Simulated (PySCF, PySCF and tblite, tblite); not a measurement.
# C6H9F2N: conformers and averaged spectra, part 2 of 4

PySCF and tblite. Atoms count from 0. The steps go on from the part before.

### 6 Shieldings, conformer 2: PBE0/pcSseg-1

What the job is given:

```
{"job": {"xc": "PBE0", "basis": "pcSseg-1", "kind": "nmr", "pop": false}, "charge": 0, "multiplicity": 1}
C     -1.600817    -1.396333     0.093533
C     -0.657952    -0.233822    -0.211192
C     -1.095078     1.015753     0.548457
C      0.773978    -0.653433     0.145736
C      1.843189     0.362367    -0.260963
F      1.639440     0.811005    -1.530960
F      3.064431    -0.255472    -0.292269
C      1.940329     1.499791     0.660882
N      2.051641     2.357883     1.404216
H     -1.311300    -2.287488    -0.458213
H     -1.587271    -1.628038     1.156333
H     -2.617951    -1.136977    -0.187452
H     -0.698156    -0.023813    -1.285431
H     -0.986205     0.873201     1.621785
H     -0.510549     1.884236     0.254528
H     -2.139767     1.229665     0.336554
H      0.864549    -0.830521     1.220125
H      1.018730    -1.581687    -0.377470
```

The program printed:

```text
coarse grid: 15336 points
cycle   1  E = -487.6680563264  dE =  1.132e+00  |g| = 8.810e-01  |ddm| = 3.685e+00
cycle   2  E = -487.3518881679  dE =  3.162e-01  |g| = 1.581e+00  |ddm| = 1.521e+00
cycle   3  E = -487.8039712036  dE = -4.521e-01  |g| = 2.860e-01  |ddm| = 1.065e+00
cycle   4  E = -487.8203367250  dE = -1.637e-02  |g| = 7.573e-02  |ddm| = 2.108e-01
cycle   5  E = -487.8213903530  dE = -1.054e-03  |g| = 2.412e-02  |ddm| = 6.106e-02
cycle   6  E = -487.8215025510  dE = -1.122e-04  |g| = 3.476e-03  |ddm| = 1.910e-02
cycle   7  E = -487.8215050766  dE = -2.526e-06  |g| = 8.541e-04  |ddm| = 4.091e-03
final grid: 149800 points
cycle   8  E = -487.8886953620  dE = -6.030e-05  |g| = 9.655e-03  |ddm| = 3.537e-02
cycle   9  E = -487.8886839539  dE =  1.141e-05  |g| = 1.248e-02  |ddm| = 1.748e-02
cycle  10  E = -487.8887172551  dE = -3.330e-05  |g| = 1.161e-03  |ddm| = 9.674e-03
cycle  11  E = -487.8887174593  dE = -2.042e-07  |g| = 3.313e-04  |ddm| = 9.903e-04
cycle  12  E = -487.8887174723  dE = -1.293e-08  |g| = 2.016e-04  |ddm| = 3.207e-04
cycle  13  E = -487.8887174797  dE = -7.463e-09  |g| = 6.816e-05  |ddm| = 1.537e-04
cycle  14  E = -487.8887174807  dE = -9.659e-10  |g| = 1.257e-05  |ddm| = 5.019e-05
converged SCF energy = -487.8887174807

GIAO shielding tensors (ppm)
atom      isotropic    diamagn.    paramagn.     s11        s22        s33       span
  0 C      161.251     247.396     -86.146    141.464    154.182    188.106     46.642
  1 C      159.450     247.377     -87.928    154.596    160.481    163.273      8.677
  2 C      163.491     249.829     -86.339    151.679    156.793    182.000     30.321
  3 C      134.645     252.622    -117.977    110.913    132.924    160.097     49.184
  4 C       70.293     242.182    -171.890     41.909     79.319     89.650     47.741
  5 F      289.804     474.106    -184.303    176.098    328.997    364.316    188.218
  6 F      271.583     468.103    -196.520    162.018    311.787    340.944    178.926
  7 C       67.080     262.900    -195.820    -49.713    -44.421    295.376    345.089
  8 N      -48.273     337.055    -385.328   -208.151   -196.937    260.269    468.420
  9 H       30.622      30.139       0.483     25.960     28.316     37.590     11.630
 10 H       30.911      30.598       0.314     27.392     29.032     36.310      8.918
 11 H       30.476      29.871       0.605     26.083     27.846     37.499     11.416
 12 H       29.724      33.147      -3.423     25.666     29.096     34.409      8.743
 13 H       30.928      32.486      -1.557     27.943     28.887     35.954      8.011
 14 H       29.764      32.792      -3.027     24.488     29.447     35.358     10.870
 15 H       30.529      31.119      -0.590     26.073     28.173     37.340     11.268
 16 H       29.912      32.594      -2.682     26.877     30.182     32.677      5.800
 17 H       29.371      32.172      -2.801     24.543     30.142     33.428      8.885
```

Wall time 32 s (1 thread of Arm Neoverse V2, shared host); peak memory 0.98 GiB.

This run: HOMO -9.68 eV, LUMO -0.42 eV; dipole 3.47 D.

### 7 Shieldings, conformer 3: PBE0/pcSseg-1

What the job is given:

```
{"job": {"xc": "PBE0", "basis": "pcSseg-1", "kind": "nmr", "pop": false}, "charge": 0, "multiplicity": 1}
C     -1.742835    -0.366387     1.116637
C     -0.658878    -0.490682     0.047917
C     -1.202561    -0.058812    -1.311337
C      0.553955     0.351548     0.473889
C      1.803631     0.123633    -0.379672
F      1.688935     0.688388    -1.614948
F      2.017896    -1.203283    -0.606187
C      2.975162     0.694692     0.297689
N      3.857879     1.149776     0.858374
H     -1.377692    -0.702070     2.084636
H     -2.069175     0.667265     1.209614
H     -2.602911    -0.973715     0.847641
H     -0.346422    -1.538665    -0.011718
H     -0.476287    -0.223570    -2.101939
H     -2.094439    -0.632647    -1.550846
H     -1.466847     0.996854    -1.299249
H      0.313733     1.416178     0.421580
H      0.818095     0.107813     1.506263
```

The program printed:

```text
coarse grid: 15336 points
cycle   1  E = -487.6676658795  dE =  1.133e+00  |g| = 8.812e-01  |ddm| = 3.706e+00
cycle   2  E = -487.3495540748  dE =  3.181e-01  |g| = 1.582e+00  |ddm| = 1.575e+00
cycle   3  E = -487.8046378249  dE = -4.551e-01  |g| = 2.816e-01  |ddm| = 1.114e+00
cycle   4  E = -487.8204458580  dE = -1.581e-02  |g| = 7.709e-02  |ddm| = 2.140e-01
cycle   5  E = -487.8215473594  dE = -1.102e-03  |g| = 2.381e-02  |ddm| = 6.632e-02
cycle   6  E = -487.8216550096  dE = -1.077e-04  |g| = 3.419e-03  |ddm| = 1.763e-02
cycle   7  E = -487.8216574522  dE = -2.443e-06  |g| = 7.963e-04  |ddm| = 3.910e-03
final grid: 149800 points
cycle   8  E = -487.8894541030  dE = -6.235e-05  |g| = 9.574e-03  |ddm| = 3.447e-02
cycle   9  E = -487.8894437176  dE =  1.039e-05  |g| = 1.216e-02  |ddm| = 1.705e-02
cycle  10  E = -487.8894760176  dE = -3.230e-05  |g| = 1.075e-03  |ddm| = 9.245e-03
cycle  11  E = -487.8894761895  dE = -1.720e-07  |g| = 2.947e-04  |ddm| = 8.425e-04
cycle  12  E = -487.8894762023  dE = -1.278e-08  |g| = 1.024e-04  |ddm| = 2.438e-04
cycle  13  E = -487.8894762040  dE = -1.703e-09  |g| = 5.630e-05  |ddm| = 1.014e-04
cycle  14  E = -487.8894762046  dE = -6.183e-10  |g| = 1.477e-05  |ddm| = 4.448e-05
converged SCF energy = -487.8894762046

GIAO shielding tensors (ppm)
atom      isotropic    diamagn.    paramagn.     s11        s22        s33       span
  0 C      161.217     247.223     -86.006    140.330    155.429    187.893     47.563
  1 C      160.205     245.813     -85.609    152.925    162.582    165.107     12.182
  2 C      162.878     248.028     -85.150    149.744    154.090    184.799     35.055
  3 C      134.253     253.721    -119.468    117.352    123.540    161.868     44.516
  4 C       70.602     238.324    -167.723     44.430     79.879     87.496     43.066
  5 F      280.189     473.233    -193.044    159.830    322.271    358.467    198.638
  6 F      289.564     473.602    -184.038    174.943    328.723    365.028    190.085
  7 C       68.154     260.998    -192.844    -48.925    -44.019    297.406    346.331
  8 N      -42.241     337.791    -380.032   -206.837   -189.252    269.365    476.202
  9 H       30.659      30.296       0.363     26.017     28.416     37.546     11.529
 10 H       30.888      30.545       0.343     27.466     28.960     36.237      8.771
 11 H       30.503      29.631       0.872     26.099     27.881     37.529     11.429
 12 H       29.509      32.564      -3.055     25.389     29.183     33.956      8.567
 13 H       29.937      30.717      -0.780     24.331     30.247     35.234     10.903
 14 H       30.677      30.219       0.458     26.192     28.081     37.758     11.566
 15 H       31.072      31.065       0.007     28.128     28.772     36.316      8.188
 16 H       29.866      32.958      -3.093     26.836     30.152     32.610      5.774
 17 H       29.507      33.330      -3.822     24.660     30.335     33.527      8.866
```

Wall time 32 s (1 thread of Arm Neoverse V2, shared host); peak memory 0.98 GiB.

In short: HOMO -9.67 eV, LUMO -0.34 eV; dipole 3.50 D.

### 8 Shieldings, conformer 4: PBE0/pcSseg-1

What the job is given:

```
{"job": {"xc": "PBE0", "basis": "pcSseg-1", "kind": "nmr", "pop": false}, "charge": 0, "multiplicity": 1}
C     -0.889901    -0.218266     1.406783
C     -0.923448    -0.310196    -0.116825
C     -1.297464     1.038877    -0.727136
C      0.374335    -0.883303    -0.708305
C      1.657340    -0.066760    -0.544496
F      1.585696     1.136267    -1.177172
F      2.666712    -0.738334    -1.187897
C      2.086038     0.134962     0.844286
N      2.475203     0.270823     1.907929
H     -0.230263     0.579432     1.738375
H     -1.887497    -0.003560     1.782250
H     -0.553510    -1.152961     1.850044
H     -1.701228    -1.032646    -0.392870
H     -0.613154     1.819889    -0.406200
H     -1.280988     0.992406    -1.813414
H     -2.299288     1.319341    -0.411447
H      0.575632    -1.864071    -0.268851
H      0.247026    -1.015583    -1.786711
```

The program printed:

```text
coarse grid: 15336 points
cycle   1  E = -487.6650641594  dE =  1.127e+00  |g| = 8.798e-01  |ddm| = 3.679e+00
cycle   2  E = -487.3566263267  dE =  3.084e-01  |g| = 1.569e+00  |ddm| = 1.497e+00
cycle   3  E = -487.8001839492  dE = -4.436e-01  |g| = 2.904e-01  |ddm| = 1.045e+00
cycle   4  E = -487.8171574090  dE = -1.697e-02  |g| = 7.449e-02  |ddm| = 2.122e-01
cycle   5  E = -487.8181542376  dE = -9.968e-04  |g| = 2.567e-02  |ddm| = 6.024e-02
cycle   6  E = -487.8182814768  dE = -1.272e-04  |g| = 2.965e-03  |ddm| = 1.956e-02
cycle   7  E = -487.8182832091  dE = -1.732e-06  |g| = 9.091e-04  |ddm| = 3.273e-03
final grid: 149800 points
cycle   8  E = -487.8862863484  dE = -6.738e-05  |g| = 9.989e-03  |ddm| = 3.735e-02
cycle   9  E = -487.8862732355  dE =  1.311e-05  |g| = 1.304e-02  |ddm| = 1.817e-02
cycle  10  E = -487.8863099230  dE = -3.669e-05  |g| = 1.194e-03  |ddm| = 1.002e-02
cycle  11  E = -487.8863101366  dE = -2.136e-07  |g| = 3.477e-04  |ddm| = 9.891e-04
cycle  12  E = -487.8863101539  dE = -1.726e-08  |g| = 1.530e-04  |ddm| = 3.068e-04
cycle  13  E = -487.8863101573  dE = -3.404e-09  |g| = 8.116e-05  |ddm| = 1.359e-04
cycle  14  E = -487.8863101587  dE = -1.361e-09  |g| = 1.372e-05  |ddm| = 5.328e-05
cycle  15  E = -487.8863101587  dE = -3.774e-11  |g| = 3.460e-06  |ddm| = 1.075e-05
converged SCF energy = -487.8863101587

GIAO shielding tensors (ppm)
atom      isotropic    diamagn.    paramagn.     s11        s22        s33       span
  0 C      163.505     249.561     -86.056    148.304    158.588    183.624     35.320
  1 C      157.934     247.315     -89.381    154.571    157.505    161.725      7.154
  2 C      163.664     248.126     -84.462    149.804    157.499    183.688     33.884
  3 C      137.164     251.106    -113.943    122.888    137.021    151.582     28.694
  4 C       70.087     241.803    -171.715     40.909     79.782     89.572     48.663
  5 F      276.291     474.088    -197.797    169.202    312.512    347.159    177.957
  6 F      262.473     468.744    -206.271    137.868    318.220    331.331    193.463
  7 C       67.263     263.266    -196.003    -50.464    -42.688    294.942    345.406
  8 N      -50.677     336.955    -387.632   -208.711   -202.172    258.851    467.563
  9 H       29.882      33.017      -3.135     25.637     29.650     34.359      8.722
 10 H       30.372      30.614      -0.242     26.041     27.926     37.149     11.108
 11 H       30.432      31.803      -1.370     26.505     28.127     36.665     10.160
 12 H       29.824      32.191      -2.366     26.295     27.038     36.140      9.845
 13 H       30.429      31.314      -0.886     26.441     30.484     34.361      7.921
 14 H       30.542      30.616      -0.073     26.412     28.223     36.992     10.580
 15 H       30.515      30.105       0.410     26.044     27.984     37.517     11.473
 16 H       29.502      31.577      -2.076     25.748     28.992     33.765      8.016
 17 H       29.334      31.167      -1.833     25.263     28.879     33.859      8.597
```

It took 34 s on 1 thread of Arm Neoverse V2, shared host; peak memory 0.99 GiB.

This run: HOMO -9.49 eV, LUMO -0.44 eV; dipole 3.47 D.

### 9 Shieldings, conformer 5: PBE0/pcSseg-1

What the job is given:

```
{"job": {"xc": "PBE0", "basis": "pcSseg-1", "kind": "nmr", "pop": false}, "charge": 0, "multiplicity": 1}
C     -1.364751    -1.152047    -0.132880
C     -0.736193     0.122559    -0.689301
C     -1.333093     1.360067    -0.021330
C      0.802225     0.104017    -0.599850
C      1.403024    -0.296123     0.751705
F      1.281064    -1.636376     0.974220
F      0.792736     0.301090     1.811174
C      2.829901     0.057447     0.761081
N      3.931705     0.350293     0.730242
H     -0.914658    -2.035933    -0.579409
H     -1.242746    -1.208574     0.945835
H     -2.429900    -1.162143    -0.350430
H     -0.963308     0.179006    -1.760783
H     -0.883815     2.268225    -0.418136
H     -2.402667     1.398030    -0.212897
H     -1.183603     1.340853     1.054119
H      1.203045    -0.612902    -1.321538
H      1.187783     1.094343    -0.855149
```

The program printed:

```text
coarse grid: 15336 points
cycle   1  E = -487.6659520300  dE =  1.132e+00  |g| = 8.782e-01  |ddm| = 3.704e+00
cycle   2  E = -487.3560540327  dE =  3.099e-01  |g| = 1.567e+00  |ddm| = 1.559e+00
cycle   3  E = -487.8017003246  dE = -4.456e-01  |g| = 2.850e-01  |ddm| = 1.103e+00
cycle   4  E = -487.8179890053  dE = -1.629e-02  |g| = 7.552e-02  |ddm| = 2.151e-01
cycle   5  E = -487.8190260420  dE = -1.037e-03  |g| = 2.523e-02  |ddm| = 6.582e-02
cycle   6  E = -487.8191467975  dE = -1.208e-04  |g| = 2.887e-03  |ddm| = 1.811e-02
cycle   7  E = -487.8191484252  dE = -1.628e-06  |g| = 8.259e-04  |ddm| = 3.217e-03
final grid: 149800 points
cycle   8  E = -487.8866876366  dE = -6.281e-05  |g| = 9.622e-03  |ddm| = 3.756e-02
cycle   9  E = -487.8866768618  dE =  1.077e-05  |g| = 1.224e-02  |ddm| = 1.736e-02
cycle  10  E = -487.8867099153  dE = -3.305e-05  |g| = 1.054e-03  |ddm| = 9.353e-03
cycle  11  E = -487.8867100774  dE = -1.621e-07  |g| = 3.059e-04  |ddm| = 8.169e-04
cycle  12  E = -487.8867100921  dE = -1.476e-08  |g| = 8.358e-05  |ddm| = 2.523e-04
cycle  13  E = -487.8867100935  dE = -1.331e-09  |g| = 3.210e-05  |ddm| = 9.478e-05
cycle  14  E = -487.8867100936  dE = -1.702e-10  |g| = 1.599e-05  |ddm| = 2.789e-05
converged SCF energy = -487.8867100936

GIAO shielding tensors (ppm)
atom      isotropic    diamagn.    paramagn.     s11        s22        s33       span
  0 C      164.754     248.014     -83.260    154.243    157.676    182.342     28.099
  1 C      155.656     245.018     -89.362    151.569    153.194    162.206     10.637
  2 C      161.807     247.488     -85.681    143.326    156.456    185.639     42.313
  3 C      137.079     253.109    -116.030    126.364    129.822    155.052     28.688
  4 C       68.661     237.210    -168.548     41.969     78.947     85.068     43.099
  5 F      273.772     473.259    -199.487    150.988    314.246    356.082    205.094
  6 F      289.134     474.845    -185.711    181.314    320.064    366.023    184.709
  7 C       68.285     260.722    -192.438    -48.956    -43.915    297.726    346.683
  8 N      -41.557     337.900    -379.457   -204.826   -187.217    267.373    472.200
  9 H       30.352      30.557      -0.206     26.028     28.564     36.463     10.435
 10 H       30.365      30.852      -0.487     26.458     30.567     34.069      7.610
 11 H       30.557      29.797       0.760     26.057     27.965     37.649     11.592
 12 H       29.762      31.875      -2.113     26.131     27.169     35.986      9.855
 13 H       30.577      30.409       0.168     26.530     28.205     36.994     10.465
 14 H       30.573      29.703       0.870     26.115     27.949     37.656     11.540
 15 H       30.036      30.685      -0.649     25.378     30.774     33.958      8.580
 16 H       29.355      31.790      -2.434     25.616     28.802     33.648      8.031
 17 H       29.469      32.663      -3.194     25.450     29.546     33.410      7.961
```

Run time: 32 s. Hardware: 1 thread of Arm Neoverse V2, shared host; peak memory 0.98 GiB.

This run: HOMO -9.46 eV, LUMO -0.33 eV; dipole 3.47 D.

### 10 Couplings, conformer 1: B3LYP/pcJ-1+6-31G*

What the job is given:

```
{"job": {"xc": "B3LYP", "basis": {"default": "6-31G*", "H": "pcJ-1", "F": "pcJ-1"}, "nuclei": ["H", "F", "P", "Si", "B"], "kind": "j"}, "charge": 0, "multiplicity": 1}
C     -0.730634     1.428198    -0.185629
C     -0.552939     0.024703     0.388538
C     -1.900105    -0.690541     0.473849
C      0.401650    -0.820371    -0.465318
C      1.824985    -0.272688    -0.562801
F      1.912418     0.741055    -1.469617
F      2.655970    -1.246113    -1.045536
C      2.339695     0.186884     0.732541
N      2.733522     0.532275     1.745550
H     -1.081765     1.378475    -1.214077
H     -1.462190     1.978672     0.400409
H      0.201787     1.986844    -0.166756
H     -0.138315     0.107968     1.399915
H     -2.585787    -0.125588     1.099433
H     -2.341619    -0.789981    -0.515305
H     -1.785632    -1.683201     0.902982
H      0.481155    -1.825680    -0.044140
H      0.019044    -0.904593    -1.485695
```

The program printed:

```text
coarse grid: 15336 points
cycle   1  E = -488.3465913554  dE =  1.083e+00  |g| = 9.401e-01  |ddm| = 3.771e+00
cycle   2  E = -487.9338693446  dE =  4.127e-01  |g| = 1.752e+00  |ddm| = 1.867e+00
cycle   3  E = -488.4952015641  dE = -5.613e-01  |g| = 3.383e-01  |ddm| = 1.372e+00
cycle   4  E = -488.5193121908  dE = -2.411e-02  |g| = 8.657e-02  |ddm| = 2.936e-01
cycle   5  E = -488.5206933921  dE = -1.381e-03  |g| = 3.033e-02  |ddm| = 8.285e-02
cycle   6  E = -488.5208761375  dE = -1.827e-04  |g| = 4.789e-03  |ddm| = 2.484e-02
cycle   7  E = -488.5208810939  dE = -4.956e-06  |g| = 1.116e-03  |ddm| = 5.379e-03
final grid: 149800 points
cycle   8  E = -488.4870405206  dE = -1.189e-04  |g| = 9.539e-03  |ddm| = 3.028e-02
cycle   9  E = -488.4870222548  dE =  1.827e-05  |g| = 1.371e-02  |ddm| = 1.740e-02
cycle  10  E = -488.4870595572  dE = -3.730e-05  |g| = 2.024e-03  |ddm| = 1.058e-02
cycle  11  E = -488.4870602231  dE = -6.659e-07  |g| = 9.037e-04  |ddm| = 1.998e-03
cycle  12  E = -488.4870603868  dE = -1.637e-07  |g| = 2.706e-04  |ddm| = 7.699e-04
cycle  13  E = -488.4870604009  dE = -1.411e-08  |g| = 4.342e-05  |ddm| = 2.069e-04
cycle  14  E = -488.4870604013  dE = -4.009e-10  |g| = 1.102e-05  |ddm| = 4.850e-05
converged SCF energy = -488.4870604013

Indirect spin-spin couplings (Hz)
  i      j    bonds     total        FC       PSO       DSO        SD
  5 F    6 F    2    285.754    54.566   135.277    -0.245    96.155
  5 F    9 H    5      0.321     0.342    -0.824     0.764     0.038
  5 F   10 H    5      4.009     4.042     0.695    -0.795     0.067
  5 F   11 H    5      7.917     7.465    -1.589     1.925     0.117
  5 F   12 H    4      0.373     0.119     1.071    -0.590    -0.227
  5 F   13 H    5     -0.155     0.007     0.742    -0.861    -0.042
  5 F   16 H    3     28.198    30.156     0.065    -1.820    -0.203
  5 F   17 H    3     16.603    17.068    -0.478     0.668    -0.655
  6 F    9 H    5      0.289     0.482     0.676    -0.844    -0.026
  6 F   10 H    5      1.386     1.811     0.821    -1.246    -0.000
  6 F   11 H    5     -0.627    -0.082     0.349    -0.957     0.062
  6 F   12 H    4     -2.122    -1.706     0.550    -0.847    -0.118
  6 F   13 H    5      2.510     2.572     0.850    -0.989     0.078
  6 F   16 H    3     11.588    11.062     0.565     0.671    -0.711
  6 F   17 H    3      1.319     1.420     0.187    -0.048    -0.240
  9 H   10 H    2    -13.926   -13.487     1.899    -2.338         -
  9 H   11 H    2    -13.885   -13.518     1.680    -2.047         -
  9 H   12 H    3     12.602    13.437     1.711    -2.546         -
  9 H   13 H    4     -0.429    -0.235     0.378    -0.572         -
  9 H   15 H    4     -0.732    -0.258     1.035    -1.509         -
  9 H   16 H    4     -0.677    -0.255     0.942    -1.364         -
  9 H   17 H    4      0.260    -0.257    -1.303     1.820         -
 10 H   11 H    2    -14.556   -14.168     1.802    -2.191         -
 10 H   12 H    3      2.725     2.756     0.139    -0.170         -
 10 H   13 H    4      0.254    -0.171    -1.049     1.475         -
 10 H   14 H    4     -0.391    -0.253     0.256    -0.394         -
 10 H   16 H    4      1.920     2.397     1.186    -1.663         -
 10 H   17 H    4     -0.550    -0.136     0.912    -1.326         -
 11 H   12 H    3      4.442     4.362    -0.158     0.238         -
 11 H   13 H    4     -0.372     0.050     0.911    -1.332         -
 11 H   14 H    4     -0.650    -0.190     1.006    -1.467         -
 11 H   15 H    4      3.045     3.535     1.205    -1.696         -
 11 H   16 H    4     -0.788    -0.311     1.027    -1.505         -
 11 H   17 H    4     -0.342    -0.191     0.254    -0.405         -
 12 H   13 H    3      3.869     3.878     0.115    -0.124         -
 12 H   14 H    3     12.922    13.778     1.764    -2.621         -
 12 H   15 H    3      3.518     3.517     0.107    -0.106         -
 12 H   16 H    3      3.276     3.166    -0.091     0.202         -
 12 H   17 H    3     11.837    12.632     1.609    -2.404         -
 13 H   14 H    2    -14.057   -13.579     2.020    -2.497         -
 13 H   15 H    2    -14.168   -13.673     2.060    -2.555         -
 13 H   17 H    4     -0.601    -0.165     0.947    -1.384         -
 14 H   15 H    2    -13.394   -12.919     2.011    -2.485         -
 14 H   16 H    4     -0.306    -0.231     0.120    -0.195         -
 14 H   17 H    4      0.263    -0.213    -1.185     1.661         -
 15 H   16 H    4      0.342    -0.191    -1.309     1.843         -
 15 H   17 H    4     -0.331    -0.222     0.183    -0.292         -
 16 H   17 H    2    -15.181   -14.993     1.265    -1.453         -
```

It took 80 s on 1 thread of Arm Neoverse V2, shared host; peak memory 1.1 GiB.

Key values: HOMO -9.42 eV, LUMO -0.48 eV; dipole 3.15 D.

(Part 2 of 4 ends here.)
